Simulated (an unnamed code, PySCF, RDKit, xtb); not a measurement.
# C2OSn: a search for the lowest isomer, part 2 of 2

Given the formula C2OSn and nothing else, which arrangement of the atoms is the most stable in the gas at 298.15 K, and what are its properties?

xtb, the unnamed code and PySCF; isolated molecules.

## (13) Frequencies after a tight-binding relaxation (GFN2-xTB)

File start.xyz:

```xyz
4
c355a
C      0.000000     0.000000    -0.844872
C      0.000000     0.000000     0.452471
O      0.000000     0.000000    -2.018109
Sn     0.000000     0.000000     2.410510
```

Run with:

```console
$ xtb start.xyz --gfn 2 --ohess tight
```

Output, cut to the lines that bear on the results:

```text
* xtb version 6.7.1
[...]
          :  # basis functions                  22          :
[...]
          :  # electrons                        18          :
[...]
          :  Hamiltonian                  GFN2-xTB          :
[...]
          :  net charge                          0          :
          :  unpaired electrons                  0          :
[...]
   *** convergence criteria satisfied after 19 iterations ***
[...]
   *** GEOMETRY OPTIMIZATION CONVERGED AFTER 4 ITERATIONS ***
[...]
   *** convergence criteria satisfied after 3 iterations ***
[...]
         ::                     SUMMARY                     ::
         :::::::::::::::::::::::::::::::::::::::::::::::::::::
         :: total energy             -10.398717725800 Eh    ::
         :: gradient norm              0.000603403619 Eh/a0 ::
         :: HOMO-LUMO gap              2.338574461657 eV    ::
         ::.................................................::
         :: SCC energy               -10.533406652275 Eh    ::
         :: -> isotropic ES            0.020501448596 Eh    ::
         :: -> anisotropic ES          0.007403914842 Eh    ::
         :: -> anisotropic XC          0.000790766416 Eh    ::
         :: -> dispersion             -0.002483658560 Eh    ::
         :: repulsion energy           0.134688926475 Eh    ::
         :: add. restraining           0.000000000000 Eh    ::
         :: total charge               0.000000000000 e     ::
         :::::::::::::::::::::::::::::::::::::::::::::::::::::
[...]
         9        2.0000           -0.3725631             -10.1380 (HOMO)
        10                         -0.2866221              -7.7994 (LUMO)
[...]
     #   Z          covCN         q      C6AA      α(0)
Molecule has the following symmetry elements: (Cinf) (sigma)
It seems to be the Cinfv point group
     1   6          1.846     0.245    25.474     8.153
     2   6          1.875    -0.210    37.307     9.865
     3   8          0.856    -0.269    19.230     5.879
     4  50          0.904     0.235   506.159    49.388
[...]
          | TOTAL ENERGY              -10.398717725800 Eh   |
          | TOTAL ENTHALPY            -10.381015573254 Eh   |
          | TOTAL FREE ENERGY         -10.413490614545 Eh   |
          | GRADIENT NORM               0.000603241944 Eh/α |
[...]
```

## (14) Electronic excitations (TD-B3LYP/def2-SVPD)

An in-house driver calls PySCF's response routines at TD-B3LYP/def2-SVPD; it has no typed input.

Output:

```text
coarse grid: 23568 points
cycle   1  E = -362.5146200148  dE = -1.938e+01  |g| = 3.064e+00  |ddm| = 2.526e+01
cycle   2  E = -293.0604606087  dE =  6.945e+01  |g| = 9.597e+00  |ddm| = 4.057e+01
cycle   3  E = -365.4060659980  dE = -7.235e+01  |g| = 9.776e-01  |ddm| = 4.765e+01
cycle   4  E = -363.7250402286  dE =  1.681e+00  |g| = 1.978e+00  |ddm| = 7.379e+00
cycle   5  E = -365.6109601771  dE = -1.886e+00  |g| = 3.031e-01  |ddm| = 4.337e+00
cycle   6  E = -365.6434449494  dE = -3.248e-02  |g| = 1.950e-01  |ddm| = 8.805e-01
cycle   7  E = -365.6533897572  dE = -9.945e-03  |g| = 3.033e-02  |ddm| = 6.328e-01
cycle   8  E = -365.6535174676  dE = -1.277e-04  |g| = 2.761e-02  |ddm| = 1.034e-01
cycle   9  E = -365.6536808824  dE = -1.634e-04  |g| = 5.095e-03  |ddm| = 4.024e-02
cycle  10  E = -365.6536900889  dE = -9.207e-06  |g| = 8.223e-04  |ddm| = 2.663e-02
final grid: 47672 points
cycle  11  E = -365.6536947724  dE =  2.153e-06  |g| = 2.461e-03  |ddm| = 3.988e-03
cycle  12  E = -365.6536722341  dE =  2.254e-05  |g| = 7.911e-03  |ddm| = 1.427e-02
cycle  13  E = -365.6536971454  dE = -2.491e-05  |g| = 4.059e-04  |ddm| = 1.109e-02
cycle  14  E = -365.6536971850  dE = -3.956e-08  |g| = 9.326e-05  |ddm| = 8.876e-04
cycle  15  E = -365.6536971866  dE = -1.600e-09  |g| = 2.492e-05  |ddm| = 1.652e-04
cycle  16  E = -365.6536971868  dE = -1.580e-10  |g| = 1.654e-06  |ddm| = 6.506e-05
converged SCF energy = -365.6536971868

Static polarisability (au): isotropic 76.261, principal 50.025 50.025 128.733

Singlet excitations
state   eV       nm        f      main configurations
  1   2.4856    498.8   0.00000   H-1->L+1 0.50, H->L 0.50
  2   2.6616    465.8   0.00000   H->L+1 0.46, H-1->L 0.46
  3   2.6616    465.8   0.00000   H->L 0.46, H-1->L+1 0.46
  4   4.6848    264.7   0.05858   H-2->L 0.96
  5   4.6848    264.7   0.05858   H-2->L+1 0.96
  6   4.7796    259.4   0.58393   H-1->L 0.47, H->L+1 0.47
  7   6.0628    204.5   0.08535   H-1->L+2 0.85, H-1->L+3 0.14
  8   6.0628    204.5   0.08535   H->L+2 0.85, H->L+3 0.14

Triplet excitations (Tamm-Dancoff, eV): 2.0339 2.2183 2.2183
```

The roots found:

| excited state | energy (eV) | strength |
| --- | --- | --- |
| 1 | 2.486 | 0.0000 |
| 2 | 2.662 | 0.0000 |
| 3 | 2.662 | 0.0000 |
| 4 | 4.685 | 0.0586 |
| 5 | 4.685 | 0.0586 |
| 6 | 4.780 | 0.5839 |
| 7 | 6.063 | 0.0853 |
| 8 | 6.063 | 0.0853 |

## (15) The cation at the same geometry (PBE0/def2-TZVPD)

File input.yaml:

```yaml
crystal:
  periodic: [false, false, false]
  atoms:
    - {symbol: C, position_ang: [0.000000, 0.000000, -0.844872]}
    - {symbol: C, position_ang: [0.000000, 0.000000, 0.452471]}
    - {symbol: O, position_ang: [0.000000, 0.000000, -2.018109]}
    - {symbol: Sn, position_ang: [0.000000, 0.000000, 2.410510]}
basis:
  gaussian: {orbitals: def2-TZVPD}
total_charge: 1
magnetization: {spin_polarized: true, initial_magnetization: 1}
hamiltonian: {xc: pbe0}
```

Run with:

```console
$ dft run input.yaml --threads 1 --pin off --max-ram 2610MiB --events-out events.jsonl --progress --plain --runs-dir runs
```

Output:

```text
Warning: RAYON_NUM_THREADS=1 ignored (pool sized by the plan → 1); use --threads N
[... 2 set-up lines as earlier in the session ...]
  parameter a = 0.25
  parameter kappa = 0.804
  parameter beta = 0.06672455060314922
  exchange = (1 - a)*pbe_x(kappa = kappa, mu = beta*pi^2/3) + a*exact_x
  correlation = pbe_c(beta = beta)
1020 factors; their error is unknown
mean field evaluation 1: about -9910.2710 eV, gradient 6.9e1 eV
mean field evaluation 2: about -9447.6581 eV, gradient 2.0e2 eV
mean field evaluation 4: about -9917.6376 eV, gradient 7.1e1 eV
mean field evaluation 8: about -9939.2491 eV, gradient 3.5e-1 eV
mean field evaluation 16: about -9939.3471 eV, gradient 1.8e-3 eV
mean field evaluation 32: about -9937.3111 eV, gradient 2.4e-4 eV
mean field -9939.34712052 eV, -365.2642695477 hartree, gradient 7.0e-5 eV, S^2 0.763179; 2 other end points of the search recorded, 0 dependent functions left out
reference -9939.34715280 eV, -365.2642707339 hartree; 21, 20 occupied and 149, 150 virtual orbitals, 1020 factors
Total energy: -9939.34715280 eV, -365.2642707339 hartree
```

Wall time 23 s (1 thread of Arm Neoverse V1, shared host).

Difference from the parent: 8.68 eV.

## (16) The anion at the same geometry (PBE0/def2-TZVPD)

File input.yaml:

```yaml
crystal:
  periodic: [false, false, false]
  atoms:
    - symbol: C
      position_ang: [0.000000, 0.000000, -0.844872]
    - symbol: C
      position_ang: [0.000000, 0.000000, 0.452471]
    - symbol: O
      position_ang: [0.000000, 0.000000, -2.018109]
    - symbol: Sn
      position_ang: [0.000000, 0.000000, 2.410510]
basis:
  gaussian:
    orbitals: def2-TZVPD
total_charge: -1
magnetization:
  spin_polarized: true
  initial_magnetization: 1
hamiltonian:
  xc: {name: PBE0}
scf:
  lower_state_search: "off"
```

Run with:

```console
$ dft run input.yaml --threads 1 --pin off --max-ram 2610MiB --events-out events.jsonl --progress --plain --runs-dir runs
```

Output, cut to the lines that bear on the results:

```text
Warning: RAYON_NUM_THREADS=1 ignored (pool sized by the plan → 1); use --threads N
[... 2 set-up lines as earlier in the session ...]
[...]
1020 factors; their error is unknown
[...]
mean field -9949.14004580 eV, -365.6241529137 hartree, gradient 3.3e-6 eV, S^2 0.758789; 0 other end points of the search recorded, 0 dependent functions left out
reference -9949.14007861 eV, -365.6241541196 hartree; 22, 21 occupied and 148, 149 virtual orbitals, 1020 factors
Total energy: -9949.14007861 eV, -365.6241541196 hartree
Checks for a lower state left out: stability, starts, cluster_reference, orbital_swaps, neighbouring_geometries, increment
```

Run time: 7.2 s. Hardware: 1 thread of Arm Neoverse V1, shared host.

Parent less the species with the added electron: 1.11 eV.

## (17) The triplet at the same geometry (PBE0/def2-TZVPD)

File input.yaml:

```yaml
crystal:
  periodic: [false, false, false]
  atoms:
    - {symbol: C, position_ang: [0.000000, 0.000000, -0.844872]}
    - {symbol: C, position_ang: [0.000000, 0.000000, 0.452471]}
    - {symbol: O, position_ang: [0.000000, 0.000000, -2.018109]}
    - {symbol: Sn, position_ang: [0.000000, 0.000000, 2.410510]}
basis:
  gaussian:
    orbitals: def2-TZVPD
magnetization:
  spin_polarized: true
  initial_magnetization: 2
hamiltonian:
  xc: pbe0
```

Run with:

```console
$ dft run input.yaml --threads 1 --pin off --max-ram 2610MiB --events-out events.jsonl --progress --plain --runs-dir runs
```

Output, cut to the lines that bear on the results:

```text
Warning: RAYON_NUM_THREADS=1 ignored (pool sized by the plan → 1); use --threads N
[... 7 set-up lines as earlier in the session ...]
1020 factors; their error is unknown
mean field evaluation 1: about -9927.8261 eV, gradient 5.3e1 eV
mean field evaluation 2: about -9764.9303 eV, gradient 1.5e2 eV
mean field evaluation 4: about -9939.9727 eV, gradient 3.8e1 eV
mean field evaluation 8: about -9945.9295 eV, gradient 3.4e-1 eV
mean field evaluation 16: about -9946.0261 eV, gradient 1.1e-3 eV
mean field evaluation 32: about -9944.3146 eV, gradient 3.8e-1 eV
mean field evaluation 64: about -9946.0225 eV, gradient 6.0e-1 eV
mean field -9946.02612549 eV, -365.5097184531 hartree, gradient 9.2e-6 eV, S^2 2.011847; 6 other end points of the search recorded, 0 dependent functions left out
reference -9946.02616089 eV, -365.5097197540 hartree; 22, 20 occupied and 148, 150 virtual orbitals, 1020 factors
Total energy: -9946.02616089 eV, -365.5097197540 hartree
```

Run time: 49 s. Hardware: 1 thread of Arm Neoverse V1, shared host; peak memory 0.56 GiB.

It lies 2.00 eV above the singlet.

## (18) Stability of the closed-shell solution (PBE0/def2-SVP)

File input.xyz:

```xyz
4
C2OSn
C      0.000000     0.000000    -0.844872
C      0.000000     0.000000     0.452471
O      0.000000     0.000000    -2.018109
Sn     0.000000     0.000000     2.410510
```

File input.py:

```python
# O=C=[C]=[Sn]
from pyscf import gto, dft

mol = gto.M(
    atom='input.xyz',
    charge=0,
    ecp={'Sn': 'def2-svp'},
    basis='def2-svp',
    verbose=3,
    max_memory=1860,
)

mf = dft.RKS(mol, xc='pbe0')
mf = mf.density_fit(auxbasis='def2-universal-jkfit')
mf.max_cycle = 100
mf.grids.level = 3
mf.kernel()
if not mf.converged:
    mf = mf.newton().run(mf.mo_coeff, mf.mo_occ)

e_tot = mf.e_tot
print('Final energy', e_tot)
mo_i, mo_e, stable_i, stable_e = mf.stability(internal=True, external=True, return_status=True)
print('stable: internal', stable_i, 'external', stable_e)
```

Run with:

```console
$ OMP_NUM_THREADS=1 python input.py
```

Output:

```text
converged SCF energy = -365.402637562716
Final energy -365.40263756271565
<class 'pyscf.df.df_jk.DFRKS'> wavefunction is stable in the internal stability analysis
<class 'pyscf.df.df_jk.DFRKS'> wavefunction is stable in the real -> complex stability analysis
<class 'pyscf.df.df_jk.DFRKS'> wavefunction is stable in the RHF/RKS -> UHF/UKS stability analysis
stable: internal True external True
```

## (19) Outcome

The summary covers parts 1 to 2.

```
                                                        quantity                                                                   value
                                          lowest structure found                                              O=C=[C]=[Sn], singlet, C∞v
                                                   next finalist                   [Sn][C]1[C][O]1 ‡, singlet, 83.2 kcal/mol higher in G
                       share at equilibrium, among the finalists                                                                 100.0 %
                                                          funnel  22 starts, 9 minima at GFN2-xTB, 7 screening runs, 3 relaxed, 2 ranked
harmonic wavenumbers, lowest and highest (B3LYP-D3(BJ)/def2-SVP)                                                       111 and 2211 cm⁻¹
                             rotational constants, same geometry                                                            0.04497 cm⁻¹
                                 dipole moment (PBE0/def2-TZVPD)                                                                  4.46 D
                                   HOMO energy (PBE0/def2-TZVPD)                                                                -6.88 eV
                                   LUMO energy (PBE0/def2-TZVPD)                                                                -2.82 eV
                                 HOMO–LUMO gap (PBE0/def2-TZVPD)                                                                 4.06 eV
                          lowest excitation (TD-B3LYP/def2-SVPD)                                                     2.49 eV (f = 0.000)
             lowest triplet excitation, same level, Tamm-Dancoff                                                                 2.03 eV
                                      vertical ionisation energy                                                                 8.68 eV
                                      vertical electron affinity                                                                 1.11 eV
                                   vertical triplet less singlet                                                                +2.00 eV
```

What this shows: The search ends on `O=C=[C]=[Sn]`. Among the finalists first place is clear (83.2 kcal/mol); structures outside the list aren't covered. GFN2-xTB, HF/STO-3G, r2SCAN-D4/def2-SVP, B3LYP-D3(BJ)/def2-SVP, HF/def2-TZVPP and MP2/def2-TZVPP already put its bonding pattern lowest among the structures in one piece. A large T1 diagnostic among the finalists warns that one reference determinant may not suffice. It concerns: the winner; the finalist [Sn][C]1[C][O]1 ‡ (singlet). Spin-orbit coupling, which matters for elements this heavy, is left out. Lowest found is not proven lowest: the search is finite, and each finalist counts with one conformer.

‡ marks the bonded skeleton alone, with all bonds drawn single: no Lewis structure was assigned that passes a check against the bond lengths.
